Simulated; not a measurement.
# YCo5: the cost of one run

Computed with an electronic-structure code (DFT PBE, scalar-relativistic, plane waves, PAW, unless a step's input says otherwise).

## Step 1: The starting structure

It takes space group P6/mmm (No. 191, hexagonal). Conventional cell: a = 4.945 Å, b = 4.945 Å, c = 3.968 Å, α = 90.00°, β = 90.00°, γ = 120.00°. Y (site symmetry 6/mmm) has 18 Co at 2.85 to 3.17 Å as nearest neighbours. Co (site symmetry -6m2) is surrounded by 6 Co at 2.44 Å. Co (site symmetry mmm) is surrounded by 8 Co at 2.44 to 2.47 Å.

Structure file:

```
CELL_PARAMETERS angstrom
4.94500 0.00000 0.00000
-2.47250 4.28250 0.00000
0.00000 0.00000 3.96800
ATOMIC_POSITIONS crystal
Y 0.00000 0.00000 0.00000
Co 0.33333 0.66667 0.00000
Co 0.66667 0.33333 0.00000
Co 0.50000 0.00000 0.50000
Co 0.50000 0.50000 0.50000
Co 0.00000 0.50000 0.50000
```

The structure rests on an entry of the Crystallography Open Database; cell or positions may have been set otherwise for this series.

## Step 2: Single point: YCo5, moments −+++++

The input, input.yaml:

```yaml
crystal:
  lattice:
    - [4.945, 0.0, 0.0]
    - [-2.4725, 4.2824956217, 0.0]
    - [0.0, 0.0, 3.968]
  atoms:
    - { symbol: "Y", position: [0.0, 0.0, 0.0], spin: -0.3 }
    - { symbol: Co, position: [0.3333333333, 0.6666666667, 0.0], spin: 1.6 }
    - { symbol: Co, position: [0.6666666667, 0.3333333333, 0.0], spin: 1.6 }
    - { symbol: Co, position: [0.5, 0.0, 0.5], spin: 1.6 }
    - { symbol: Co, position: [0.5, 0.5, 0.5], spin: 1.6 }
    - { symbol: Co, position: [0.0, 0.5, 0.5], spin: 1.6 }
magnetization:
  spin_polarized: true
scf:
  occupations: { method: fermi_dirac, width: 0.05 }
output:
  forces: true
  stress: true
  populations: true
  eigenstates:
    nscf_kmesh: { grid: [8, 8, 10] }
    top_band: c60
    magnetocrystalline_anisotropy: {}
  write_density: true
  write_potential: true
  elf: true
  volumetric_format: npy
hamiltonian:
  xc: pbe
kpoints:
  mp_grid: { grid: [12, 12, 14] }
```

Launch:

```
$ dft run input.yaml --threads 8 --pin off --max-ram 16384MiB --backend cpu --events-out ev --progress --plain --runs-dir out
```

Q: Estimate wall time and peak memory on 8 threads of Arm Neoverse V2, shared host.

About 63 s, with a peak of 1.5 GiB.
